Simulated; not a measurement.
# LiFeP: properties at the relaxed cell

One table from this session's results is given with a row withheld; the runs are named, their logs left out.

Program: an electronic-structure code. Level of theory: DFT PBE+D3(BJ), scalar-relativistic, plane waves, PAW. These are calculated values, not measurements.

### The system as given

The structure is tetragonal, space group P4/nmm (No. 129). Conventional cell: a = 3.634 Å, b = 3.634 Å, c = 5.722 Å, α = 90.00°, β = 90.00°, γ = 90.00°. Li (site symmetry 4mm) has 5 P at 2.51 to 2.68 Å and 4 Fe at 2.69 Å as nearest neighbours. Fe (site symmetry -4m2) is surrounded by 4 P at 2.20 Å. P (site symmetry 4mm) has 4 Fe at 2.20 Å and 5 Li at 2.51 to 2.68 Å as nearest neighbours.

Structure file:

```
CELL_PARAMETERS angstrom
3.63399 0.00000 0.00000
0.00000 3.63399 0.00000
0.00000 0.00000 5.72192
ATOMIC_POSITIONS crystal
Li 0.50000 0.00000 0.65336
Li 0.00000 0.50000 0.34664
Fe 0.00000 0.00000 0.00000
Fe 0.50000 0.50000 0.00000
P 0.50000 0.00000 0.21552
P 0.00000 0.50000 0.78448
```

It is the result of an earlier relaxation at this level (volume 12.59 Å³/atom; gap on the mesh: none (metal)).

Set-up of the first run:

Contents of input.yaml:

```yaml
crystal:
  lattice:
    - [3.6339884924, 0.0, 0.0]
    - [0.0, 3.6339884924, 0.0]
    - [0.0, 0.0, 5.7219221307]
  atoms:
    - { symbol: Li, position: [0.5, 0.0, 0.6533615057] }
    - { symbol: Li, position: [0.0, 0.5, 0.3466384943] }
    - { symbol: Fe, position: [0.0, 0.0, 0.0] }
    - { symbol: Fe, position: [0.5, 0.5, 0.0] }
    - { symbol: P, position: [0.5, 0.0, 0.2155165658] }
    - { symbol: P, position: [0.0, 0.5, 0.7844834342] }
basis:
  ecutwfc: 420
kpoints:
  mp_grid: { grid: [10, 10, 6] }
hamiltonian:
  xc: pbesol
scf:
  occupations: { method: gaussian, width: 0.1 }
output:
  forces: true
  stress: true
  eigenvalues: true
  write_density: true
  write_potential: true
  elf: true
  volumetric_format: npy
relax:
  adjacent_minimum: "off"
  f_tol: 0.005
  max_steps: 50
  cell: { stress_tol: 0.05 }
```

Run with:

```bash
> dft run input.yaml --threads 2 --pin off --max-ram 5120MiB --backend cpu --events-out ev --progress --plain --runs-dir out
```

Steps of the session up to this table: The cell under PBEsol; Relaxing with PBE; The cell under LDA; The cell under r2SCAN.

One of the session's tables, all rows but one given; the rest of the session is left out.

It belongs to the step «One structure, several functionals». 

| functional | a (Å) | b (Å) | c (Å) | volume (Å³/atom) |
| --- | --- | --- | --- | --- |
| PBE+D3(BJ) | 3.634 | 3.634 | 5.722 | 12.59 |
| PBEsol | 3.645 | 3.645 | 5.822 | 12.89 |
| PBE | 3.689 | 3.689 | 5.865 | 13.30 |
| LDA | ? | ? | ? | ? |
| r2SCAN | 3.671 | 3.671 | 5.843 | 13.13 |

Estimate the missing values for LDA.

The run gave: a (Å): 3.613; b (Å): 3.613; c (Å): 5.738; volume (Å³/atom): 12.49. In the column «a (Å)» it is the lowest.

Spin polarisation is off in the runs that give these values; a magnetic solution could lie lower.

Wall time of the runs with 6 atoms in the input, where recorded: PBE+D3(BJ) cell relaxation, 50 s; PBEsol cell relaxation, 55 s; LDA cell relaxation, 60 s; PBE cell relaxation, 87 s; r2SCAN cell relaxation, 1.9 min. They ran on 2 threads of Intel Xeon at 2.7 GHz. This isn't a like-for-like benchmark. The hosts were shared, and the program was a development build.
